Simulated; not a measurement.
# TiH5: a trial structure relaxed, part 2 of 3

The task: take a trial cell of TiH5 to zero force and stress.

DFT PBE, scalar-relativistic, plane waves, PAW. Earlier steps stand in the parts before.

## Step 4: Spin check on a coarse mesh

input.yaml

```yaml
crystal:
  lattice:
    - [-1.8003970648, 1.8003970648, 2.6497438993]
    - [1.8003970648, -1.8003970648, 2.6497438993]
    - [1.8003970648, 1.8003970648, -2.6497438993]
  atoms:
    - { symbol: Ti, position: [0.0, 0.0, 0.0], spin: 1.0 }
    - { symbol: H, position: [0.3308141253, 0.3308141253, 0.0] }
    - { symbol: H, position: [0.6691858747, 0.6691858747, 0.0] }
    - { symbol: H, position: [0.75, 0.25, 0.5] }
    - { symbol: H, position: [0.25, 0.75, 0.5] }
    - { symbol: H, position: [0.5, 0.5, 0.0] }
basis:
  ecutwfc: 420
kpoints:
  mp_grid: { grid: [6, 6, 6] }
hamiltonian:
  xc: pbe
scf:
  occupations: { method: gaussian, width: 0.1 }
  lower_state_search: "off"
output:
  forces: true
  stress: true
  eigenvalues: true
  populations: true
magnetization:
  spin_polarized: true
```

On the command line:

```bash
$ dft run input.yaml --threads 1 --pin off --max-ram 2560MiB --backend cpu --events-out ev --progress --plain --runs-dir out
```

Standard output (excerpt; [...] marks lines left out):

```text
[...]
SCF converged after 18 iterations
Magnetization: 0.4429 μB (8.7214 up, 8.2786 down)
Absolute magnetization: 0.4774 μB (∫|ρ↑−ρ↓|, with the PAW one-centre terms)
Spin contamination: 0.0113 ħ² per cell (⟨S²⟩ above its minimum at these occupations)
[...]
  k-point 0 ↑: bands = ["-49.2375", "-25.5564", "-25.5564", "-25.3597", "-4.4071", "6.5615", "7.5908", "7.8314", "7.9621", "7.9621", "8.0004", "8.0640", "8.8376", "17.5037", "17.5037"]
[...]
--- Löwdin populations: 6 sites ---
  site symbol       q [e]    m [muB]
     0     Ti     11.3199     0.4606
     1      H      1.0833    -0.0071
     2      H      1.0833    -0.0071
     3      H      1.2434    -0.0110
     4      H      1.2434    -0.0110
     5      H      0.9280     0.0094
  spilling = 0.005815 (of n_electrons = 17.000000)
```

Run time: 3.3 s. Hardware: 1 thread of Intel Xeon Platinum 8488C (Sapphire Rapids), shared host; peak memory 0.36 GiB.

By site:

```
atom  moment in the atom's sphere (μB)  Löwdin electrons
 Ti1                              0.24             11.32
  H2                              0.00              1.08
  H3                              0.00              1.08
  H4                             -0.01              1.24
  H5                             -0.01              1.24
  H6                              0.00              0.93
```

The same cell is solved with trial moments on Ti. The largest site moment that stays is 0.24 μB and the cell's total 0.44 μB. The workflow keeps spin only above 0.25 μB on a site, so the next run goes without spin, although a moment survived, so a magnetic state may lie a little lower.

## Step 5: Relaxation on the finer mesh

The end of the coarse run is made exact in the group found at a tolerance of 0.06 Å and reduced to its primitive cell.

input.yaml: that of step 4 with these lines changed.

```diff
@@ -6,3 +6,3 @@
   atoms:
-    - { symbol: Ti, position: [0.0, 0.0, 0.0], spin: 1.0 }
+    - { symbol: Ti, position: [0.0, 0.0, 0.0] }
     - { symbol: H, position: [0.3308141253, 0.3308141253, 0.0] }
@@ -15,3 +15,3 @@
 kpoints:
-  mp_grid: { grid: [6, 6, 6] }
+  mp_grid: { grid: [14, 14, 14] }
 hamiltonian:
@@ -20,3 +20,2 @@
   occupations: { method: gaussian, width: 0.1 }
-  lower_state_search: "off"
 output:
@@ -25,4 +24,6 @@
   eigenvalues: true
-  populations: true
-magnetization:
-  spin_polarized: true
+relax:
+  adjacent_minimum: "off"
+  f_tol: 0.01
+  max_steps: 80
+  cell: { stress_tol: 0.05 }
```

On the command line:

```bash
$ dft run input.yaml --threads 1 --pin off --max-ram 2560MiB --backend cpu --events-out ev --progress --plain --runs-dir out
```

Standard output:

```text
Warning: RAYON_NUM_THREADS=1 ignored (pool sized by the plan → 1); use --threads N
Engine: dft, x86_64-unknown-linux-gnu
Pseudopotentials: kind: paw
Pseudopotential: Ti, paw, valence charge 12, recommended cutoff 420 eV (normal), Ti.paw
Pseudopotential: H, paw, valence charge 1, recommended cutoff 420 eV (normal), H.paw
Functional definition: PBE
  parameter kappa = 0.804
  parameter beta = 0.06672455060314922
  exchange = pbe_x(kappa = kappa, mu = beta*pi^2/3)
  correlation = pbe_c(beta = beta)
Crystal: 6 atoms, lattice volume = 34.356 Å³
Basis set: ecut = 420 eV, 661 PW (Γ), exchange–correlation on 50×50×50 points (8 copies of the dense FFT grid, shifted against one another)
Bands: 15, of which v1, the nominal top of the filled ones, is band 9 counted from 1 (8 counted from 0)
Symmetry: 16 space group operations
Space group: I4/mmm (ITA 139), of the structure as read, at distance tolerance 3.3e-5 Å
k-points: 244 of 2744
Non-local potential: Ti, projectors of the file, l = 0: 3, l = 1: 2, l = 2: 3, l = 3: 1
Non-local potential: H, projectors of the file, l = 0: 2, l = 1: 1
PAW form: soft (Blöchl's): semilocal exchange-correlation on the pseudo side does not see the compensation charge
PAW one-centre angular grid: Ti, 590 points (default); XC on 64 Gauss nodes
PAW one-centre angular grid: H, 110 points (default); XC on 64 Gauss nodes
Initial density: superposition of atomic densities (neutral atoms: chi_scale 0, normalization atom), corrected by the library's trained network
Initial wavefunctions: pseudopotential atomic-orbital guess
Functional: x = pbe(κ = 0.804, μ = 0.2195149727645171), c = pbe(β = 0.06672455060314922)
SCF iter   1: F=—  HF=-2576.110724 eV  |F-HF|=—  |Δ(HF+E_count)|=         —  Δρ=3.15e-2  dr2=3.91e-1  ethr=1.77e-3  ⟨swp⟩=4.5  Hψ=17589  notcnv=0
preconditioner: auto → Kerker (q_TF=auto, 2.426 Å⁻¹)  [metal: Δε(μ)=0.016 eV  Ē_g=8.470 eV  σ=0.100 eV  W_gap=0.09  n_scr=10 (ndim 8)  ℏωp=19.0 eV  f_vac=0.000  D(μ)=2.61/eV (n_scr^D=26)]
SCF iter   2: F=—  HF=-2576.053329 eV  |F-HF|=—  |Δ(HF+E_count)|=   5.74e-2  Δρ=1.75e-2  dr2=1.33e-1  ethr=1.77e-3  ⟨swp⟩=2.0  Hψ=6656  notcnv=0  defer=96
SCF iter   3: F=—  HF=-2576.025006 eV  |F-HF|=—  |Δ(HF+E_count)|=   2.83e-2  Δρ=1.64e-3  dr2=1.15e-3  ethr=7.82e-4  ⟨swp⟩=2.1  Hψ=4961  notcnv=0  defer=258
SCF iter   4: F=—  HF=-2576.024827 eV  |F-HF|=—  |Δ(HF+E_count)|=   1.79e-4  Δρ=4.88e-4  dr2=5.61e-5  ethr=6.76e-6  ⟨swp⟩=2.2  Hψ=4775  notcnv=0  defer=254
SCF iter   5: F=—  HF=-2576.024844 eV  |F-HF|=—  |Δ(HF+E_count)|=   1.68e-5  Δρ=9.41e-5  dr2=1.66e-6  ethr=3.30e-7  ⟨swp⟩=2.2  Hψ=4152  notcnv=0  defer=260
SCF iter   6: F=—  HF=-2576.024845 eV  |F-HF|=—  |Δ(HF+E_count)|=   9.07e-7  Δρ=2.43e-5  dr2=1.56e-7  ethr=5.88e-10  ⟨swp⟩=8.3  Hψ=17334  notcnv=0
SCF iter   7: F=-2576.024845 eV  HF=-2576.024845 eV  |F-HF|=6.59e-10  |Δ(HF+E_count)|=   4.96e-8  Δρ=4.64e-6  dr2=5.95e-9  ethr=5.88e-10  ⟨swp⟩=4.8  Hψ=13496  notcnv=0
SCF 1 converged in 7 iterations: F = -2576.024845 eV  dr2 = 5.95e-9
relax step   1: F+E_penalty+E_count = -2576.02484518 eV  Δ(F+E_penalty+E_count) = +0.000e0 eV  max|allowed force component| = 7.204e-2 eV/Å  Δτ_max = 0.0000 Å  P = -0.114 GPa  Ω = 34.356 Å³  (7 SCF iters, dr2 threshold 1.00e-7 eV, accepted)
Crystal: 6 atoms, lattice volume = 34.947 Å³
Basis set: ecut = 420 eV, 685 PW (Γ), exchange–correlation on 50×50×50 points (8 copies of the dense FFT grid, shifted against one another)
Initial density: handed on by an earlier stage of this run
Initial wavefunctions: those handed on with the density
iter 1 solved again at ethr=8.21e-6 eV; its pass at ethr=3.10e-3 eV (dr2=1.40e-3 eV) is discarded
SCF iter   1: F=—  HF=-2576.027237 eV  |F-HF|=—  |Δ(HF+E_count)|=         —  Δρ=2.26e-3  dr2=1.23e-3  ethr=8.21e-6  ⟨swp⟩=1.7  Hψ=21670  notcnv=0
preconditioner: auto → Kerker (q_TF=auto, 2.420 Å⁻¹)  [metal: Δε(μ)=0.003 eV  Ē_g=8.181 eV  σ=0.100 eV  W_gap=0.02  n_scr=10 (ndim 8)  ℏωp=18.8 eV  f_vac=0.000  D(μ)=3.02/eV (n_scr^D=26)]
SCF iter   2: F=—  HF=-2576.027092 eV  |F-HF|=—  |Δ(HF+E_count)|=   1.46e-4  Δρ=1.31e-3  dr2=4.40e-4  ethr=7.24e-6  ⟨swp⟩=1.0  Hψ=3660  notcnv=0
SCF iter   3: F=—  HF=-2576.027008 eV  |F-HF|=—  |Δ(HF+E_count)|=   8.33e-5  Δρ=1.11e-4  dr2=4.45e-6  ethr=2.59e-6  ⟨swp⟩=2.0  Hψ=4631  notcnv=0
iter 4 did not close the SCF: its close was put off for the readings that it lacked (scf_convergence_deferred on its scf_iter line)
SCF iter   4: F=-2576.027008 eV  HF=-2576.027008 eV  |F-HF|=9.75e-8  |Δ(HF+E_count)|=   2.67e-7  Δρ=4.03e-5  dr2=2.49e-7  ethr=2.62e-8  ⟨swp⟩=2.5  Hψ=4930  notcnv=0
iter 5 did not close the SCF: its close was put off for the readings that it lacked (scf_convergence_deferred on its scf_iter line)
SCF iter   5: F=-2576.027008 eV  HF=-2576.027008 eV  |F-HF|=2.89e-9  |Δ(HF+E_count)|=   1.11e-7  Δρ=5.89e-6  dr2=1.03e-8  ethr=1.47e-9  ⟨swp⟩=2.1  Hψ=4924  notcnv=0
SCF iter   6: F=-2576.027008 eV  HF=-2576.027008 eV  |F-HF|=7.73e-11  |Δ(HF+E_count)|=   3.57e-9  Δρ=1.04e-6  dr2=2.98e-10  ethr=6.05e-11  ⟨swp⟩=1.7  Hψ=11233  notcnv=0
SCF 2 converged in 6 iterations: F = -2576.027008 eV  dr2 = 2.98e-10
relax step   2: F+E_penalty+E_count = -2576.02700827 eV  Δ(F+E_penalty+E_count) = -2.163e-3 eV  max|allowed force component| = 3.348e-2 eV/Å  Δτ_max = 0.0028 Å  P = -0.479 GPa  Ω = 34.947 Å³  energy of the carried Pulay correction = -1.191e-3 eV  (6 SCF iters, dr2 threshold 6.00e-7 eV, accepted)
Crystal: 6 atoms, lattice volume = 34.729 Å³
iter 1 solved again at ethr=8.19e-7 eV; its pass at ethr=3.10e-3 eV (dr2=1.39e-4 eV) is discarded
SCF iter   1: F=—  HF=-2576.027827 eV  |F-HF|=—  |Δ(HF+E_count)|=         —  Δρ=6.57e-4  dr2=1.48e-4  ethr=8.19e-7  ⟨swp⟩=2.0  Hψ=20214  notcnv=0
preconditioner: auto → Kerker (q_TF=auto, 2.422 Å⁻¹)  [metal: Δε(μ)=0.003 eV  Ē_g=8.225 eV  σ=0.100 eV  W_gap=0.02  n_scr=10 (ndim 8)  ℏωp=18.9 eV  f_vac=0.000  D(μ)=2.99/eV (n_scr^D=26)]
SCF iter   2: F=—  HF=-2576.027812 eV  |F-HF|=—  |Δ(HF+E_count)|=   1.48e-5  Δρ=3.80e-4  dr2=5.16e-5  ethr=8.19e-7  ⟨swp⟩=1.0  Hψ=3660  notcnv=0
iter 3 did not close the SCF: its close was put off for the readings that it lacked (scf_convergence_deferred on its scf_iter line)
SCF iter   3: F=-2576.027801 eV  HF=-2576.027801 eV  |F-HF|=1.25e-7  |Δ(HF+E_count)|=   1.04e-5  Δρ=3.97e-5  dr2=5.20e-7  ethr=3.03e-7  ⟨swp⟩=1.3  Hψ=3824  notcnv=0
iter 4 did not close the SCF: its close was put off for the readings that it lacked (scf_convergence_deferred on its scf_iter line)
SCF iter   4: F=-2576.027801 eV  HF=-2576.027801 eV  |F-HF|=7.85e-9  |Δ(HF+E_count)|=   7.63e-9  Δρ=1.03e-5  dr2=1.82e-8  ethr=3.06e-9  ⟨swp⟩=2.2  Hψ=4748  notcnv=0
iter 5 did not close the SCF: its close was put off for the readings that it lacked (scf_convergence_deferred on its scf_iter line)
SCF iter   5: F=-2576.027801 eV  HF=-2576.027801 eV  |F-HF|=2.06e-10  |Δ(HF+E_count)|=   9.41e-9  Δρ=1.92e-6  dr2=8.71e-10  ethr=1.07e-10  ⟨swp⟩=2.5  Hψ=5487  notcnv=0
SCF iter   6: F=-2576.027801 eV  HF=-2576.027801 eV  |F-HF|=1.00e-11  |Δ(HF+E_count)|=  3.00e-10  Δρ=4.44e-7  dr2=4.96e-11  ethr=5.12e-12  ⟨swp⟩=1.0  Hψ=10448  notcnv=0
SCF 3 converged in 6 iterations: F = -2576.027801 eV  dr2 = 4.96e-11
relax step   3: F+E_penalty+E_count = -2576.02780133 eV  Δ(F+E_penalty+E_count) = -7.931e-4 eV  max|allowed force component| = 1.154e-2 eV/Å  Δτ_max = 0.0011 Å  P = +0.020 GPa  Ω = 34.729 Å³  energy of the carried Pulay correction = -7.543e-4 eV  (6 SCF iters, dr2 threshold 6.00e-7 eV, accepted)
Crystal: 6 atoms, lattice volume = 34.734 Å³
iter 1 solved again at ethr=1.34e-8 eV; its pass at ethr=3.10e-3 eV (dr2=2.28e-6 eV) is discarded
SCF iter   1: F=—  HF=-2576.027791 eV  |F-HF|=—  |Δ(HF+E_count)|=         —  Δρ=8.73e-5  dr2=2.32e-6  ethr=1.34e-8  ⟨swp⟩=1.0  Hψ=17545  notcnv=0
preconditioner: auto → Kerker (q_TF=auto, 2.422 Å⁻¹)  [metal: Δε(μ)=0.005 eV  Ē_g=8.223 eV  σ=0.100 eV  W_gap=0.03  n_scr=10 (ndim 8)  ℏωp=18.9 eV  f_vac=0.000  D(μ)=2.99/eV (n_scr^D=26)]
SCF iter   2: F=—  HF=-2576.027796 eV  |F-HF|=—  |Δ(HF+E_count)|=   5.55e-6  Δρ=4.85e-5  dr2=7.74e-7  ethr=1.34e-8  ⟨swp⟩=1.0  Hψ=3664  notcnv=0
SCF iter   3: F=—  HF=-2576.027796 eV  |F-HF|=—  |Δ(HF+E_count)|=   2.13e-7  Δρ=4.25e-6  dr2=8.33e-9  ethr=4.55e-9  ⟨swp⟩=2.0  Hψ=4252  notcnv=0
iter 4 did not close the SCF: its close was put off for the readings that it lacked (scf_convergence_deferred on its scf_iter line)
SCF iter   4: F=-2576.027796 eV  HF=-2576.027796 eV  |F-HF|=6.82e-11  |Δ(HF+E_count)|=   1.31e-9  Δρ=1.62e-6  dr2=5.00e-10  ethr=4.90e-11  ⟨swp⟩=2.1  Hψ=4644  notcnv=0
iter 5 did not close the SCF: its close was put off for the readings that it lacked (scf_convergence_deferred on its scf_iter line)
SCF iter   5: F=-2576.027796 eV  HF=-2576.027796 eV  |F-HF|=5.46e-12  |Δ(HF+E_count)|=  1.66e-10  Δρ=1.84e-7  dr2=6.97e-12  ethr=2.94e-12  ⟨swp⟩=2.2  Hψ=4424  notcnv=0
SCF iter   6: F=-2576.027796 eV  HF=-2576.027796 eV  |F-HF|=1.36e-12  |Δ(HF+E_count)|=  5.91e-12  Δρ=4.26e-8  dr2=5.04e-13  ethr=1.00e-12  ⟨swp⟩=1.2  Hψ=8385  notcnv=0
SCF 4 converged in 6 iterations: F = -2576.027796 eV  dr2 = 5.04e-13
relax step   4: F+E_penalty+E_count = -2576.02779592 eV  Δ(F+E_penalty+E_count) = +5.403e-6 eV  max|allowed force component| = 1.314e-3 eV/Å  Δτ_max = 0.0004 Å  P = +0.002 GPa  Ω = 34.734 Å³  energy of the carried Pulay correction = -7.649e-4 eV  (6 SCF iters, dr2 threshold 8.32e-9 eV, accepted)
Initial wavefunctions: pseudopotential atomic-orbital guess (no wavefunctions were taken with the density)
iter 1 solved again at ethr=6.47e-9 eV; its pass at ethr=3.10e-3 eV (dr2=1.10e-6 eV) is discarded
SCF iter   1: F=—  HF=-2576.028268 eV  |F-HF|=—  |Δ(HF+E_count)|=         —  Δρ=3.37e-4  dr2=9.52e-7  ethr=6.47e-9  ⟨swp⟩=2.8  Hψ=26731  notcnv=0
preconditioner: auto → Kerker (q_TF=auto, 2.422 Å⁻¹)  [metal: Δε(μ)=0.005 eV  Ē_g=8.224 eV  σ=0.100 eV  W_gap=0.03  n_scr=10 (ndim 8)  ℏωp=18.9 eV  f_vac=0.000  D(μ)=2.99/eV (n_scr^D=26)]
SCF iter   2: F=—  HF=-2576.028438 eV  |F-HF|=—  |Δ(HF+E_count)|=   1.70e-4  Δρ=1.71e-4  dr2=2.50e-7  ethr=5.60e-9  ⟨swp⟩=1.0  Hψ=3660  notcnv=0
SCF iter   3: F=—  HF=-2576.028495 eV  |F-HF|=—  |Δ(HF+E_count)|=   5.65e-5  Δρ=1.73e-6  dr2=3.16e-10  ethr=1.47e-9  ⟨swp⟩=2.0  Hψ=4763  notcnv=0
iter 4 did not close the SCF: its close was put off for the readings that it lacked (scf_convergence_deferred on its scf_iter line)
SCF iter   4: F=-2576.028495 eV  HF=-2576.028495 eV  |F-HF|=7.64e-11  |Δ(HF+E_count)|=   1.06e-9  Δρ=4.70e-7  dr2=4.49e-11  ethr=1.86e-12  ⟨swp⟩=2.0  Hψ=5571  notcnv=0
iter 5 did not close the SCF: its close was put off for the readings that it lacked (scf_convergence_deferred on its scf_iter line)
SCF iter   5: F=-2576.028495 eV  HF=-2576.028495 eV  |F-HF|=4.55e-13  |Δ(HF+E_count)|=  9.50e-11  Δρ=9.77e-8  dr2=3.14e-12  ethr=1.00e-12  ⟨swp⟩=1.0  Hψ=3660  notcnv=0
SCF iter   6: F=-2576.028495 eV  HF=-2576.028495 eV  |F-HF|=9.09e-13  |Δ(HF+E_count)|=  4.55e-13  Δρ=3.78e-8  dr2=3.25e-13  ethr=1.00e-12  ⟨swp⟩=2.2  Hψ=10318  notcnv=0
SCF 5 converged in 6 iterations: F = -2576.028495 eV  dr2 = 3.25e-13
relax step   5: F+E_penalty+E_count = -2576.02849475 eV  Δ(F+E_penalty+E_count) = -6.988e-4 eV  max|allowed force component| = 1.687e-3 eV/Å  Δτ_max = 0.0000 Å  P = +0.021 GPa  Ω = 34.734 Å³  stress off target by 2.50e-2 GPa  SCF on the basis re-selected at this cell (its energy is not comparable with the rows above)  (6 SCF iters)
basis re-selected at this cell: Δ(F+E_penalty+E_count) = -6.988e-4 eV, ΔP = +0.019 GPa vs the last step (what re-selecting the basis moved, of the pressure what is left beyond the Pulay correction that the steps carried, after the strain that the cell walked since its last selection, with what the two solves' SCF thresholds leave and, on support functions, any second-order correction that the steps lacked; it is no measure of the basis error at this ecutwfc). This SCF's stress stands 2.50e-2 GPa from its target on what of the cell is left free (relax.cell.stress_tol is 5.00e-2 GPa) and its largest allowed force component is 1.69e-3 eV/Å (relax.f_tol is 1.00e-2 eV/Å): within both
SCF converged after 6 iterations
Free energy (F): -2576.028495 eV
Harris-Foulkes:  -2576.028495 eV  (|F-HF|=9.09e-13)
Internal energy: -2576.013542 eV  (E = F + TS)
E sigma→0 (E₀):  -2576.021019 eV
Entropy (-TS):   -0.014952 eV (-2.492 meV/atom)
Fermi energy:    8.567756 eV
--- Per-component energies (eV) ---
  E_band       = -222.125872
  E_kinetic    = 342.017877
  E_local      = -1057.828377  (includes V_loc(G=0)·N_el)
  E_nonlocal   = 17.414846
  E_hartree    = 415.814498
  E_xc         = -142.696130
  E_vxc        = -180.586280  (∫ρ·V_xc dr)
  E_paw        = -1050.672636  (= ΣΔE_a)
  E_vpaw       = -174.767284  (= ΣTr[D̂ρ^β])
  E_aug_tail   = -0.005660  (compensation charges beyond the density's cutoff)
  E_ewald      = -1100.057962
  E_smearing   = -0.014952  (= −TS)
  E_closure    = -0.000000  (closes the sum)
  Σ components = -2576.028495   (vs F -2576.028495, Δ=0.00e0)
--- Forces (eV/Å), atoms counted from 1 ---
  atom   1  Ti    -0.00000000     0.00000000     0.00000000
  atom   2  H     -0.00000000     0.00000000    -0.00168674
  atom   3  H      0.00000000    -0.00000000     0.00168674
  atom   4  H      0.00000000    -0.00000000     0.00000000
  atom   5  H     -0.00000000     0.00000000     0.00000000
  atom   6  H     -0.00000000     0.00000000     0.00000000
  max |Σ_I F_I| component: 8.67e-19 eV/Å
--- Stress (GPa, compression-positive) ---
        0.018657      -0.000000       0.000000
       -0.000000       0.018657       0.000000
        0.000000      -0.000000       0.025010
  P = ⅓ Tr σ = 0.0208 GPa (0.208 kbar)
--- Band table (eV; the first three rows and the last of 244) ---
  k-point 0: bands = ["-49.2375", "-25.5229", "-25.5229", "-25.4239", "-4.4608", "6.2460", "7.4601", "7.6743", "7.8964", "7.8964", "7.9818", "8.1796", "9.0101", "17.4518", "17.4518"]
  k-point 1: bands = ["-49.2371", "-25.5266", "-25.5243", "-25.4253", "-4.3691", "6.0676", "6.7248", "7.0405", "8.0202", "8.2266", "8.3495", "8.8924", "8.9512", "17.1247", "17.8321"]
  k-point 2: bands = ["-49.2358", "-25.5368", "-25.5282", "-25.4294", "-4.1032", "5.5544", "5.7747", "6.5449", "8.1389", "8.3497", "8.9113", "8.9146", "9.9637", "16.2844", "18.1614"]
  k-point 243: bands = ["-49.2287", "-25.5473", "-25.5473", "-25.5038", "-1.8367", "0.7847", "3.7802", "9.4781", "9.5845", "9.5845", "9.9112", "10.4319", "11.7525", "11.7525", "12.5464"]
--- Relaxed structure (4 steps of the walk, 4 accepted, 1 SCFs on fresh bases) ---
  F+E_penalty+E_count = -2576.02849475 eV   max|allowed force component| = 1.687e-3 eV/Å   (the final SCF, on the basis selected at the relaxed cell)
  cell:  # Å, volume = 34.7344 Å³
    - [-1.817400943659123, 1.817400943659123, 2.6290439161054784]
    - [1.817400943659123, -1.817400943659123, 2.6290439161054784]
    - [1.817400943659123, 1.817400943659123, -2.6290439161054784]
  atoms:
    - { symbol: Ti, position: [-1.7048851601154222e-20, -1.7048851601154113e-20, 8.9631263922778e-35] }
    - { symbol: H, position: [0.3310622958755467, 0.3310622958755467, -6.079882937419207e-35] }
    - { symbol: H, position: [0.6689377041244534, 0.6689377041244534, -5.411304744988228e-35] }
    - { symbol: H, position: [0.75, 0.2500000000000001, 0.5] }
    - { symbol: H, position: [0.2500000000000001, 0.75, 0.5] }
    - { symbol: H, position: [0.5000000000000001, 0.5000000000000001, 6.664888855796311e-35] }
```

Run time: 29 s. Hardware: 1 thread of Intel Xeon Platinum 8488C (Sapphire Rapids), shared host; peak memory 0.48 GiB.

Step by step:

| step | energy from step 1 (eV/cell) | largest force component (eV/Å) | pressure (GPa) | volume (Å³) |
| --- | --- | --- | --- | --- |
| 1 | 0.0000 | 0.0720 | -0.11 | 34.36 |
| 2 | -0.0022 | 0.0335 | -0.48 | 34.95 |
| 3 | -0.0030 | 0.0115 | 0.02 | 34.73 |
| 4 | -0.0030 | 0.0013 | 0.00 | 34.73 |
| 5 | -0.0037 | 0.0017 | 0.02 | 34.73 |

Step 1 is the start. Step 5 repeats the geometry before it on a plane-wave basis chosen anew for that cell, so its energy need not be comparable with the rows above.

Lengths and angles in the start's conventional setting:

|  | before | after | change |
| --- | --- | --- | --- |
| a (Å) | 3.601 | 3.635 | +0.9 % |
| b (Å) | 3.601 | 3.635 | +0.9 % |
| c (Å) | 5.299 | 5.258 | -0.8 % |
| volume (Å³/atom) | 5.73 | 5.79 | +1.1 % |
| shortest distance (Å) | 0.897 | 0.888 | -0.9 % |
| space group (0.01 Å) | I4/mmm | I4/mmm | same |

The run keeps the 16 symmetry operations of the start, so it could not have lowered the symmetry.

## Step 6: A run with other settings

input.yaml

```yaml
crystal:
  lattice:
    - [-1.8174009437, 1.8174009437, 2.6290439161]
    - [1.8174009437, -1.8174009437, 2.6290439161]
    - [1.8174009437, 1.8174009437, -2.6290439161]
  atoms:
    - { symbol: Ti, position: [0.0, 0.0, 0.0] }
    - { symbol: H, position: [0.3310622959, 0.3310622959, 0.0] }
    - { symbol: H, position: [0.6689377041, 0.6689377041, 0.0] }
    - { symbol: H, position: [0.75, 0.25, 0.5] }
    - { symbol: H, position: [0.25, 0.75, 0.5] }
    - { symbol: H, position: [0.5, 0.5, 0.0] }
basis:
  ecutwfc: 420
kpoints:
  mp_grid: { grid: [14, 14, 14] }
hamiltonian:
  xc: pbe
  hubbard: { sites: [{ species: Ti, l: d, u_eff: -5.0 }] }
scf:
  occupations: { method: gaussian, width: 0.1 }
  max_iter: 75
output:
  forces: true
  eigenvalues: true
  stress: true
```

On the command line:

```bash
$ dft run input.yaml --threads 1 --pin off --max-ram 2560MiB --backend cpu --events-out ev --progress --plain --runs-dir out
```

Standard output (excerpt; [...] marks lines left out):

```text
Warning: RAYON_NUM_THREADS=1 ignored (pool sized by the plan → 1); use --threads N
Ti: projections on atomic orbitals take those of the free atom [Ne] 3s2 3p6 3d2 4s2, of charge +0.00 (hamiltonian.pseudopotentials.projection_atoms); the dataset's partial waves leave at most 4.1e-7 of an orbital's norm unspanned inside its sphere
[...]
  atom   6  H     -0.00000000     0.00000000     0.00000000
[...]
--- Stress (GPa, compression-positive) ---
       -3.430421       0.000000       0.000000
        0.000000      -3.430421       0.000000
        0.000000       0.000000      -2.465214
  P = ⅓ Tr σ = -3.1087 GPa (-31.087 kbar)
--- Band table (eV; the first three rows and the last of 244) ---
  k-point 0: bands = ["-48.5944", "-24.8978", "-24.8752", "-24.8752", "-4.5985", "6.0658", "7.2609", "7.2609", "7.2962", "7.3631", "7.5068", "7.9266", "8.4377", "17.4108", "17.4108"]
[...]
Occupation matrices written to <dir>
```

Run time: 9 s. Hardware: 1 thread of Intel Xeon Platinum 8488C (Sapphire Rapids), shared host; peak memory 0.49 GiB.

(Continued in part 3 of 3.)
